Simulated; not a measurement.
# ZrBiAu2Cl2: what a guessed cell relaxes into, part 2 of 3

The task: take a trial cell of ZrBiAu2Cl2 to zero force and stress.

DFT PBE+D3(BJ), scalar-relativistic, plane waves, PAW. Earlier steps stand in the parts before.

## 4. Rough relaxation on the coarse mesh

The input, input.yaml:

```yaml
crystal:
  lattice:
    - [3.40137732, 0.0, 0.0]
    - [-1.70068866, 2.94567917, 0.0]
    - [0.0, 0.0, 12.73327099]
  atoms:
    - { symbol: Zr, position: [0.0, 0.0, 0.63074672] }
    - { symbol: Bi, position: [0.0, 0.0, 0.12917639] }
    - { symbol: Au, position: [0.33333333, 0.66666667, 0.0] }
    - { symbol: Au, position: [0.33333333, 0.66666667, 0.26149343] }
    - { symbol: Cl, position: [0.33333333, 0.66666667, 0.50534279] }
    - { symbol: Cl, position: [0.66666667, 0.33333333, 0.75615064] }
basis:
  ecutwfc: 420
kpoints:
  mp_grid: { grid: [6, 6, 2] }
hamiltonian:
  xc: pbe
  dispersion: d3bj
scf:
  occupations: { method: gaussian, width: 0.1 }
  lower_state_search: "off"
output:
  forces: true
  stress: true
  eigenvalues: true
relax:
  adjacent_minimum: "off"
  f_tol: 0.04
  max_steps: 70
  cell: { stress_tol: 0.4 }
```

The run is started by

```sh
> dft run input.yaml --threads 1 --pin off --max-ram 2560MiB --backend cpu --events-out ev --progress --plain --runs-dir out
```

Output:

```text
Warning: RAYON_NUM_THREADS=1 ignored (pool sized by the plan → 1); use --threads N
Engine: dft, aarch64-unknown-linux-gnu
Pseudopotentials: kind: paw
Pseudopotential: Zr, paw, valence charge 12, recommended cutoff 420 eV (normal), Zr.paw
Pseudopotential: Bi, paw, valence charge 15, recommended cutoff 420 eV (normal), Bi.paw
Pseudopotential: Au, paw, valence charge 19, recommended cutoff 420 eV (normal), Au.paw
Pseudopotential: Cl, paw, valence charge 7, recommended cutoff 420 eV (normal), Cl.paw
Functional definition: PBE
  parameter kappa = 0.804
  parameter beta = 0.06672455060314922
  exchange = pbe_x(kappa = kappa, mu = beta*pi^2/3)
  correlation = pbe_c(beta = beta)
Crystal: 6 atoms, lattice volume = 127.579 Å³
Basis set: ecut = 420 eV, 2467 PW (Γ), exchange–correlation on 48×48×180 points (8 copies of the dense FFT grid, shifted against one another)
Bands: 48, of which v1, the nominal top of the filled ones, is band 40 counted from 1 (39 counted from 0)
Symmetry: 6 space group operations
Space group: P3m1 (ITA 156), of the structure as read, at distance tolerance 5.0e-5 Å
k-points: 14 of 72 (time reversal used)
Non-local potential: Zr, projectors of the file, l = 0: 3, l = 1: 2, l = 2: 2, l = 3: 2
Non-local potential: Bi, projectors of the file, l = 0: 2, l = 1: 2, l = 2: 2, l = 3: 2
Non-local potential: Au, projectors of the file, l = 0: 3, l = 1: 2, l = 2: 2, l = 3: 1
Non-local potential: Cl, projectors of the file, l = 0: 2, l = 1: 2, l = 2: 2
PAW form: soft (Blöchl's): semilocal exchange-correlation on the pseudo side does not see the compensation charge
PAW one-centre angular grid: Zr, 590 points (default); XC on 64 Gauss nodes
PAW one-centre angular grid: Bi, 590 points (default); XC on 64 Gauss nodes
PAW one-centre angular grid: Au, 590 points (default); XC on 64 Gauss nodes
PAW one-centre angular grid: Cl, 110 points (default); XC on 64 Gauss nodes
Initial density: superposition of atomic densities (neutral atoms: chi_scale 0, normalization atom), corrected by the library's trained network
Initial wavefunctions: pseudopotential atomic-orbital guess
Functional: x = pbe(κ = 0.804, μ = 0.2195149727645171), c = pbe(β = 0.06672455060314922)
SCF iter   1: F=—  HF=-45041.004374 eV  |F-HF|=—  |Δ(HF+E_count)|=         —  Δρ=6.60e-3  dr2=8.66e-1  ethr=1.77e-3  ⟨swp⟩=7.4  Hψ=2677  notcnv=0
preconditioner: auto → LDOS  [insulator: Δε(μ)=0.111 eV  Ē_g=12.580 eV  σ=0.100 eV  W_gap=0.57  n_scr=40 (ndim 8)  ℏωp=24.4 eV  f_vac=0.055  D(μ)=2.36/eV (n_scr^D=6)  ε∞_Penn≈4.8  β→1.0]
SCF iter   2: F=—  HF=-45040.974967 eV  |F-HF|=—  |Δ(HF+E_count)|=   2.94e-2  Δρ=4.36e-3  dr2=2.43e-1  ethr=1.10e-3  ⟨swp⟩=2.1  Hψ=813  notcnv=0  defer=17
SCF iter   3: F=—  HF=-45040.959763 eV  |F-HF|=—  |Δ(HF+E_count)|=   1.52e-2  Δρ=1.49e-3  dr2=2.17e-2  ethr=3.08e-4  ⟨swp⟩=2.0  Hψ=747  notcnv=0  defer=17
SCF iter   4: F=—  HF=-45040.958291 eV  |F-HF|=—  |Δ(HF+E_count)|=   1.47e-3  Δρ=5.16e-4  dr2=2.09e-3  ethr=2.75e-5  ⟨swp⟩=1.9  Hψ=706  notcnv=0  defer=17
SCF iter   5: F=—  HF=-45040.958258 eV  |F-HF|=—  |Δ(HF+E_count)|=   3.33e-5  Δρ=1.98e-4  dr2=4.80e-4  ethr=2.64e-6  ⟨swp⟩=1.1  Hψ=641  notcnv=0  defer=17
SCF iter   6: F=—  HF=-45040.958226 eV  |F-HF|=—  |Δ(HF+E_count)|=   3.16e-5  Δρ=1.05e-4  dr2=1.12e-4  ethr=6.07e-7  ⟨swp⟩=1.3  Hψ=677  notcnv=0  defer=12
SCF iter   7: F=—  HF=-45040.958213 eV  |F-HF|=—  |Δ(HF+E_count)|=   1.32e-5  Δρ=3.04e-5  dr2=4.19e-6  ethr=1.42e-7  ⟨swp⟩=1.6  Hψ=657  notcnv=0  defer=12
SCF iter   8: F=—  HF=-45040.958240 eV  |F-HF|=—  |Δ(HF+E_count)|=   2.78e-5  Δρ=1.48e-5  dr2=6.95e-7  ethr=5.31e-9  ⟨swp⟩=2.0  Hψ=934  notcnv=0  defer=1
SCF iter   9: F=—  HF=-45040.958240 eV  |F-HF|=—  |Δ(HF+E_count)|=   6.71e-8  Δρ=5.11e-6  dr2=1.53e-7  ethr=8.79e-10  ⟨swp⟩=2.1  Hψ=829  notcnv=0  defer=1
SCF iter  10: F=-45040.958240 eV  HF=-45040.958240 eV  |F-HF|=2.42e-9  |Δ(HF+E_count)|=   1.70e-9  Δρ=1.73e-6  dr2=5.55e-9  ethr=1.27e-10  ⟨swp⟩=10.4  Hψ=2580  notcnv=0
SCF 1 converged in 10 iterations: F = -45040.958240 eV  dr2 = 5.55e-9
relax step   1: F+E_penalty+E_count = -45040.95824040 eV  Δ(F+E_penalty+E_count) = +0.000e0 eV  max|allowed force component| = 5.342e0 eV/Å  Δτ_max = 0.0000 Å  P = +20.846 GPa  Ω = 127.579 Å³  (10 SCF iters, dr2 threshold 1.00e-7 eV, accepted)
Crystal: 6 atoms, lattice volume = 136.218 Å³
Basis set: ecut = 420 eV, 2653 PW (Γ), exchange–correlation on 48×48×180 points (8 copies of the dense FFT grid, shifted against one another)
Initial density: handed on by an earlier stage of this run
Initial wavefunctions: those handed on with the density
SCF iter   1: F=—  HF=-45043.193266 eV  |F-HF|=—  |Δ(HF+E_count)|=         —  Δρ=2.00e-2  dr2=4.99e0  ethr=3.10e-3  ⟨swp⟩=7.0  Hψ=2298  notcnv=0
preconditioner: auto → LDOS  [insulator: Δε(μ)=0.103 eV  Ē_g=11.974 eV  σ=0.100 eV  W_gap=0.52  n_scr=40 (ndim 8)  ℏωp=23.6 eV  f_vac=0.046  D(μ)=1.72/eV (n_scr^D=6)  ε∞_Penn≈4.9  β→1.0]
SCF iter   2: F=—  HF=-45043.417447 eV  |F-HF|=—  |Δ(HF+E_count)|=   2.24e-1  Δρ=2.62e-2  dr2=9.84e0  ethr=3.10e-3  ⟨swp⟩=2.4  Hψ=1085  notcnv=0  defer=32
SCF iter   3: F=—  HF=-45042.944595 eV  |F-HF|=—  |Δ(HF+E_count)|=   4.73e-1  Δρ=6.88e-3  dr2=6.94e-1  ethr=3.10e-3  ⟨swp⟩=2.1  Hψ=831  notcnv=0  defer=24
SCF iter   4: F=—  HF=-45042.909752 eV  |F-HF|=—  |Δ(HF+E_count)|=   3.48e-2  Δρ=1.91e-3  dr2=7.07e-2  ethr=8.78e-4  ⟨swp⟩=1.6  Hψ=667  notcnv=0  defer=29
SCF iter   5: F=—  HF=-45042.908196 eV  |F-HF|=—  |Δ(HF+E_count)|=   1.56e-3  Δρ=7.16e-4  dr2=9.85e-3  ethr=8.96e-5  ⟨swp⟩=1.0  Hψ=784  notcnv=0  defer=30
SCF iter   6: F=—  HF=-45042.907987 eV  |F-HF|=—  |Δ(HF+E_count)|=   2.09e-4  Δρ=3.57e-4  dr2=2.07e-3  ethr=1.25e-5  ⟨swp⟩=1.0  Hψ=642  notcnv=0  defer=30
SCF iter   7: F=—  HF=-45042.907887 eV  |F-HF|=—  |Δ(HF+E_count)|=   1.00e-4  Δρ=1.19e-4  dr2=5.44e-5  ethr=2.63e-6  ⟨swp⟩=1.0  Hψ=642  notcnv=0  defer=30
SCF iter   8: F=—  HF=-45042.907881 eV  |F-HF|=—  |Δ(HF+E_count)|=   6.05e-6  Δρ=6.42e-5  dr2=4.42e-5  ethr=6.89e-8  ⟨swp⟩=2.1  Hψ=869  notcnv=0  defer=30
SCF iter   9: F=—  HF=-45042.907878 eV  |F-HF|=—  |Δ(HF+E_count)|=   2.92e-6  Δρ=2.54e-5  dr2=3.95e-6  ethr=5.60e-8  ⟨swp⟩=1.0  Hψ=642  notcnv=0  defer=30
SCF iter  10: F=—  HF=-45042.907878 eV  |F-HF|=—  |Δ(HF+E_count)|=   2.06e-7  Δρ=9.20e-6  dr2=7.04e-7  ethr=5.00e-9  ⟨swp⟩=2.1  Hψ=878  notcnv=0  defer=30
SCF iter  11: F=-45042.907878 eV  HF=-45042.907878 eV  |F-HF|=2.01e-8  |Δ(HF+E_count)|=   1.29e-8  Δρ=3.59e-6  dr2=3.73e-8  ethr=7.59e-10  ⟨swp⟩=10.3  Hψ=2555  notcnv=0
SCF 2 converged in 11 iterations: F = -45042.907878 eV  dr2 = 3.73e-8
relax step   2: F+E_penalty+E_count = -45042.90787799 eV  Δ(F+E_penalty+E_count) = -1.950e0 eV  max|allowed force component| = 1.699e0 eV/Å  Δτ_max = 0.1949 Å  P = +4.583 GPa  Ω = 136.218 Å³  energy of the carried Pulay correction = -2.475e-3 eV  (11 SCF iters, dr2 threshold 6.00e-7 eV, accepted)
Crystal: 6 atoms, lattice volume = 130.823 Å³
Basis set: ecut = 420 eV, 2565 PW (Γ), exchange–correlation on 48×48×180 points (8 copies of the dense FFT grid, shifted against one another)
iter 1 solved again at ethr=2.26e-3 eV; its pass at ethr=3.10e-3 eV (dr2=1.78e0 eV) is discarded
SCF iter   1: F=—  HF=-45043.611585 eV  |F-HF|=—  |Δ(HF+E_count)|=         —  Δρ=1.53e-2  dr2=1.78e0  ethr=2.26e-3  ⟨swp⟩=1.0  Hψ=3200  notcnv=0
preconditioner: auto → LDOS  [metal: Δε(μ)=0.028 eV  Ē_g=11.469 eV  σ=0.100 eV  W_gap=0.15  n_scr=40 (ndim 8)  ℏωp=24.1 eV  f_vac=0.019  D(μ)=5.89/eV (n_scr^D=54)  β→1.0]
SCF iter   2: F=—  HF=-45043.538516 eV  |F-HF|=—  |Δ(HF+E_count)|=   7.31e-2  Δρ=1.10e-2  dr2=4.45e-1  ethr=2.25e-3  ⟨swp⟩=2.2  Hψ=1065  notcnv=0
SCF iter   3: F=—  HF=-45043.466352 eV  |F-HF|=—  |Δ(HF+E_count)|=   7.22e-2  Δρ=3.74e-3  dr2=5.36e-2  ethr=5.63e-4  ⟨swp⟩=2.1  Hψ=1128  notcnv=0  defer=21
SCF iter   4: F=—  HF=-45043.459233 eV  |F-HF|=—  |Δ(HF+E_count)|=   7.12e-3  Δρ=1.93e-3  dr2=2.15e-2  ethr=6.78e-5  ⟨swp⟩=1.9  Hψ=973  notcnv=0  defer=21
SCF iter   5: F=—  HF=-45043.456601 eV  |F-HF|=—  |Δ(HF+E_count)|=   2.63e-3  Δρ=9.83e-4  dr2=5.00e-3  ethr=2.72e-5  ⟨swp⟩=2.1  Hψ=808  notcnv=0  defer=21
SCF iter   6: F=—  HF=-45043.455848 eV  |F-HF|=—  |Δ(HF+E_count)|=   7.52e-4  Δρ=4.22e-4  dr2=1.90e-3  ethr=6.33e-6  ⟨swp⟩=2.1  Hψ=878  notcnv=0  defer=21
SCF iter   7: F=—  HF=-45043.455684 eV  |F-HF|=—  |Δ(HF+E_count)|=   1.65e-4  Δρ=1.66e-4  dr2=1.11e-4  ethr=2.41e-6  ⟨swp⟩=1.7  Hψ=657  notcnv=0  defer=21
SCF iter   8: F=—  HF=-45043.455684 eV  |F-HF|=—  |Δ(HF+E_count)|=   4.56e-7  Δρ=4.82e-5  dr2=9.98e-6  ethr=1.40e-7  ⟨swp⟩=2.0  Hψ=891  notcnv=0  defer=19
SCF iter   9: F=—  HF=-45043.455684 eV  |F-HF|=—  |Δ(HF+E_count)|=   8.80e-8  Δρ=1.59e-5  dr2=6.61e-7  ethr=1.26e-8  ⟨swp⟩=2.3  Hψ=839  notcnv=0  defer=19
SCF iter  10: F=-45043.455684 eV  HF=-45043.455684 eV  |F-HF|=1.58e-7  |Δ(HF+E_count)|=   9.04e-9  Δρ=6.98e-6  dr2=2.37e-7  ethr=7.59e-10  ⟨swp⟩=9.8  Hψ=2623  notcnv=0
SCF 3 converged in 10 iterations: F = -45043.455684 eV  dr2 = 2.37e-7
relax step   3: F+E_penalty+E_count = -45043.45568376 eV  Δ(F+E_penalty+E_count) = -5.478e-1 eV  max|allowed force component| = 8.391e-1 eV/Å  Δτ_max = 0.1957 Å  P = +1.161 GPa  Ω = 130.823 Å³  energy of the carried Pulay correction = -9.488e-4 eV  (10 SCF iters, dr2 threshold 6.00e-7 eV, accepted)
[... 12 lines left out ...]
relax step   4: F+E_penalty+E_count = -45043.67289039 eV  Δ(F+E_penalty+E_count) = -2.172e-1 eV  max|allowed force component| = 6.512e-1 eV/Å  Δτ_max = 0.1845 Å  P = +0.682 GPa  Ω = 125.487 Å³  energy of the carried Pulay correction = +6.250e-4 eV  (7 SCF iters, dr2 threshold 6.00e-7 eV, accepted)
[... 15 lines left out ...]
relax step   5: F+E_penalty+E_count = -45043.73752747 eV  Δ(F+E_penalty+E_count) = -6.464e-2 eV  max|allowed force component| = 8.265e-2 eV/Å  Δτ_max = 0.1116 Å  P = -0.112 GPa  Ω = 129.779 Å³  energy of the carried Pulay correction = -6.459e-4 eV  (11 SCF iters, dr2 threshold 6.00e-7 eV, accepted)
[... 12 lines left out ...]
relax step   6: F+E_penalty+E_count = -45043.74058652 eV  Δ(F+E_penalty+E_count) = -3.059e-3 eV  max|allowed force component| = 4.675e-2 eV/Å  Δτ_max = 0.0058 Å  P = -0.124 GPa  Ω = 129.577 Å³  energy of the carried Pulay correction = -5.872e-4 eV  (7 SCF iters, dr2 threshold 6.00e-7 eV, accepted)
[... 12 lines left out ...]
relax step   7: F+E_penalty+E_count = -45043.74112566 eV  Δ(F+E_penalty+E_count) = -5.391e-4 eV  max|allowed force component| = 8.221e-3 eV/Å  Δτ_max = 0.0094 Å  P = +0.028 GPa  Ω = 129.540 Å³  energy of the carried Pulay correction = -5.762e-4 eV  (8 SCF iters, dr2 threshold 1.37e-7 eV, accepted)
Basis set: ecut = 420 eV, 2603 PW (Γ), exchange–correlation on 48×48×192 points (8 copies of the dense FFT grid, shifted against one another)
Initial wavefunctions: pseudopotential atomic-orbital guess (no wavefunctions were taken with the density)
iter 1 solved again at ethr=2.53e-7 eV; its pass at ethr=3.10e-3 eV (dr2=2.00e-4 eV) is discarded
SCF iter   1: F=—  HF=-45043.734174 eV  |F-HF|=—  |Δ(HF+E_count)|=         —  Δρ=1.12e-3  dr2=4.52e-5  ethr=2.53e-7  ⟨swp⟩=3.8  Hψ=4156  notcnv=0
preconditioner: auto → LDOS  [insulator: Δε(μ)=0.109 eV  Ē_g=11.585 eV  σ=0.100 eV  W_gap=0.51  n_scr=40 (ndim 8)  ℏωp=24.2 eV  f_vac=0.014  D(μ)=4.05/eV (n_scr^D=28)  ε∞_Penn≈5.4  β→1.0]
SCF iter   2: F=—  HF=-45043.743460 eV  |F-HF|=—  |Δ(HF+E_count)|=   9.29e-3  Δρ=5.67e-5  dr2=1.35e-5  ethr=5.72e-8  ⟨swp⟩=2.0  Hψ=982  notcnv=0
SCF iter   3: F=—  HF=-45043.743470 eV  |F-HF|=—  |Δ(HF+E_count)|=   9.78e-6  Δρ=4.48e-5  dr2=7.42e-6  ethr=1.71e-8  ⟨swp⟩=2.0  Hψ=1107  notcnv=0
SCF iter   4: F=—  HF=-45043.743454 eV  |F-HF|=—  |Δ(HF+E_count)|=   1.58e-5  Δρ=1.64e-5  dr2=6.42e-7  ethr=9.39e-9  ⟨swp⟩=2.0  Hψ=903  notcnv=0
SCF iter   5: F=—  HF=-45043.743457 eV  |F-HF|=—  |Δ(HF+E_count)|=   3.03e-6  Δρ=3.36e-6  dr2=6.91e-8  ethr=8.13e-10  ⟨swp⟩=2.0  Hψ=926  notcnv=0
SCF iter   6: F=-45043.743457 eV  HF=-45043.743457 eV  |F-HF|=1.22e-9  |Δ(HF+E_count)|=   4.15e-9  Δρ=9.31e-7  dr2=2.07e-9  ethr=4.86e-12  ⟨swp⟩=4.2  Hψ=2787  notcnv=0
SCF 8 converged in 6 iterations: F = -45043.743457 eV  dr2 = 2.07e-9
relax step   8: F+E_penalty+E_count = -45043.74345709 eV  Δ(F+E_penalty+E_count) = -2.331e-3 eV  max|allowed force component| = 8.275e-3 eV/Å  Δτ_max = 0.0000 Å  P = +0.050 GPa  Ω = 129.540 Å³  stress off target by 1.43e-1 GPa  SCF on the basis re-selected at this cell (its energy is not comparable with the rows above)  (6 SCF iters)
basis re-selected at this cell: Δ(F+E_penalty+E_count) = -2.331e-3 eV, ΔP = +0.022 GPa vs the last step (what re-selecting the basis moved, of the pressure what is left beyond the Pulay correction that the steps carried, after the strain that the cell walked since its last selection, with what the two solves' SCF thresholds leave and, on support functions, any second-order correction that the steps lacked; it is no measure of the basis error at this ecutwfc). The dense FFT grid was sized anew with the basis: this SCF ran on 24×24×96 points, the steps before it on 24×24×90, so part of this shift can come from that change (see relax.cell in the input reference). This SCF's stress stands 1.43e-1 GPa from its target on what of the cell is left free (relax.cell.stress_tol is 4.00e-1 GPa) and its largest allowed force component is 8.27e-3 eV/Å (relax.f_tol is 4.00e-2 eV/Å): within both
SCF converged after 6 iterations
Free energy (F): -45043.743457 eV
Harris-Foulkes:  -45043.743457 eV  (|F-HF|=1.22e-9)
Internal energy: -45043.723225 eV  (E = F + TS)
E sigma→0 (E₀):  -45043.733341 eV
Entropy (-TS):   -0.020233 eV (-3.372 meV/atom)
Fermi energy:    12.866603 eV
--- Per-component energies (eV) ---
  E_band       = -826.161211
  E_kinetic    = 2174.208552
  E_local      = -8917.648098  (includes V_loc(G=0)·N_el)
  E_nonlocal   = 847.285232
  E_hartree    = 3643.703968
  E_xc         = -984.921606
  E_vxc        = -1131.863114  (∫ρ·V_xc dr)
  E_paw        = -34350.193821  (= ΣΔE_a)
  E_vpaw       = -1085.553134  (= ΣTr[D̂ρ^β])
  E_aug_tail   = 0.002616  (compensation charges beyond the density's cutoff)
  E_ewald      = -7453.516587
  E_disp       = -2.643480  (pairwise vdW)
  E_smearing   = -0.020233  (= −TS)
  E_closure    = -0.000000  (closes the sum)
  Σ components = -45043.743457   (vs F -45043.743457, Δ=0.00e0)
--- Forces (eV/Å), atoms counted from 1 ---
  atom   1  Zr    -0.00000000     0.00000000     0.00029446
  atom   2  Bi     0.00000000     0.00000000    -0.00116554
  atom   3  Au     0.00000000     0.00000000    -0.00426983
  atom   4  Au     0.00000000     0.00000000     0.00827044
  atom   5  Cl     0.00000000     0.00000000    -0.00434679
  atom   6  Cl     0.00000000    -0.00000000     0.00119044
  max |Σ_I F_I| component: 2.68e-5 eV/Å
--- Stress (GPa, compression-positive) ---
        0.003158       0.000000      -0.000000
        0.000000       0.003158      -0.000000
       -0.000000      -0.000000       0.143362
  P = ⅓ Tr σ = 0.0499 GPa (0.499 kbar)
--- Band table (eV; the first three rows and the last of 14) ---
  k-point 0: bands = ["-92.2024", "-92.0698", "-43.7237", "-43.6101", "-43.6101", "-43.5713", "-43.4883", "-43.4883", "-36.6457", "-14.9177", "-14.3683", "-14.3683", "-10.4446", "-10.4334", "-10.4334", "-10.2378", "-10.2378", "-5.0151", "-4.4456", "-0.9977", "5.3203", "5.6922", "7.1521", "7.5224", "8.5050", "8.6119", "8.6119", "9.0867", "9.0867", "9.1890", "9.1890", "9.4137", "9.4137", "9.7591", "9.7591", "9.8605", "9.8605", "10.0518", "12.0479", "13.1359", "13.6150", "13.6150", "15.4308", "15.4308", "16.2273", "17.9354", "18.3071", "19.1197"]
  k-point 1: bands = ["-92.2024", "-92.0698", "-43.7237", "-43.6101", "-43.6101", "-43.5713", "-43.4883", "-43.4883", "-36.6457", "-14.9177", "-14.3683", "-14.3683", "-10.4445", "-10.4334", "-10.4334", "-10.2378", "-10.2378", "-5.0150", "-4.4457", "-0.9974", "5.1467", "6.1648", "6.6699", "7.6191", "8.4753", "8.6125", "8.6125", "9.0855", "9.0855", "9.1859", "9.1859", "9.4174", "9.4174", "9.7678", "9.7678", "9.8516", "9.8516", "10.7593", "11.1294", "13.4215", "13.6150", "13.6150", "15.4312", "15.4312", "16.8823", "17.3536", "18.0293", "19.1180"]
  k-point 2: bands = ["-92.2022", "-92.0695", "-43.7227", "-43.6195", "-43.6126", "-43.5703", "-43.4977", "-43.4908", "-36.6245", "-14.8680", "-14.5651", "-14.4100", "-10.4617", "-10.3825", "-10.3624", "-10.2760", "-10.2466", "-4.7642", "-4.3519", "-0.4750", "5.7081", "6.1521", "7.0288", "7.8647", "8.1442", "8.1991", "8.5047", "8.6391", "8.9476", "9.0863", "9.1167", "9.3769", "9.4361", "9.4963", "9.6341", "9.6765", "9.7964", "10.3881", "12.1908", "13.0650", "13.6856", "14.1674", "15.2347", "15.6402", "15.6817", "17.3112", "17.8645", "18.6535"]
  k-point 13: bands = ["-92.2012", "-92.0685", "-43.7192", "-43.6370", "-43.6368", "-43.5668", "-43.5152", "-43.5151", "-36.5492", "-14.8885", "-14.8876", "-14.6895", "-10.3438", "-10.3405", "-10.3050", "-10.2992", "-10.2463", "-3.9824", "-3.7763", "2.9951", "6.2328", "6.2904", "6.2963", "6.7261", "7.1383", "7.2253", "7.8912", "7.9585", "8.2412", "8.9613", "9.2087", "9.2090", "9.3246", "9.4149", "9.5401", "9.6775", "10.8649", "10.9606", "13.3453", "13.4540", "13.6485", "14.0172", "15.4208", "15.5252", "15.8086", "16.0958", "16.8831", "17.4433"]
--- Relaxed structure (7 steps of the walk, 7 accepted, 1 SCFs on fresh bases) ---
  F+E_penalty+E_count = -45043.74345709 eV   max|allowed force component| = 8.275e-3 eV/Å   (the final SCF, on the basis selected at the relaxed cell)
  cell:  # Å, volume = 129.5396 Å³
    - [3.2476683478141757, 2.9806990522818432e-33, 1.726062925735318e-17]
    - [-1.6238341739070878, 2.8125632922737114, -8.630314628676587e-18]
    - [6.461625659307775e-17, 1.0229938350944532e-32, 14.181707496522597]
  atoms:
    - { symbol: Zr, position: [-6.200159645406694e-17, 1.9531701504668788e-17, 0.6295826509387329] }
    - { symbol: Bi, position: [-6.092757660326408e-17, 1.9531701504668797e-17, 0.13188853870311915] }
    - { symbol: Au, position: [0.33333333333333337, 0.6666666666666669, -0.03992593090639371] }
    - { symbol: Au, position: [0.33333333333333337, 0.6666666666666669, 0.30226273877356946] }
    - { symbol: Cl, position: [0.33333333333333337, 0.6666666666666669, 0.5019376748645159] }
    - { symbol: Cl, position: [0.6666666666666667, 0.3333333333333334, 0.7571642976264563] }
```

Run time: 57 s. Hardware: 1 thread of Arm Neoverse V2, shared host; peak memory 0.42 GiB.

Relaxation path:

| step | E - E(step 1) (eV/cell) | largest force component (eV/Å) | pressure (GPa) | volume (Å³) |
| --- | --- | --- | --- | --- |
| 1 | 0.0000 | 5.3421 | 20.85 | 127.58 |
| 2 | -1.9496 | 1.6993 | 4.58 | 136.22 |
| 3 | -2.4974 | 0.8391 | 1.16 | 130.82 |
| 4 | -2.7147 | 0.6512 | 0.68 | 125.49 |
| 5 | -2.7793 | 0.0826 | -0.11 | 129.78 |
| 6 | -2.7823 | 0.0467 | -0.12 | 129.58 |
| 7 | -2.7829 | 0.0082 | 0.03 | 129.54 |
| 8 | -2.7852 | 0.0083 | 0.05 | 129.54 |

Step 1 is the start. Step 8 repeats the geometry before it on a plane-wave basis chosen anew for that cell, so its energy need not be comparable with the rows above.

|  | before | after | change |
| --- | --- | --- | --- |
| a (Å) | 3.401 | 3.248 | -4.5 % |
| b (Å) | 3.401 | 3.248 | -4.5 % |
| c (Å) | 12.733 | 14.182 | +11.4 % |
| volume (Å³/atom) | 21.26 | 21.59 | +1.5 % |
| shortest distance (Å) | 2.531 | 2.606 | +2.9 % |
| space group (0.01 Å) | P3m1 | P3m1 | same |

The run keeps the 6 symmetry operations of the start, so it could not have lowered the symmetry.

(Part 2 of 3 ends here.)
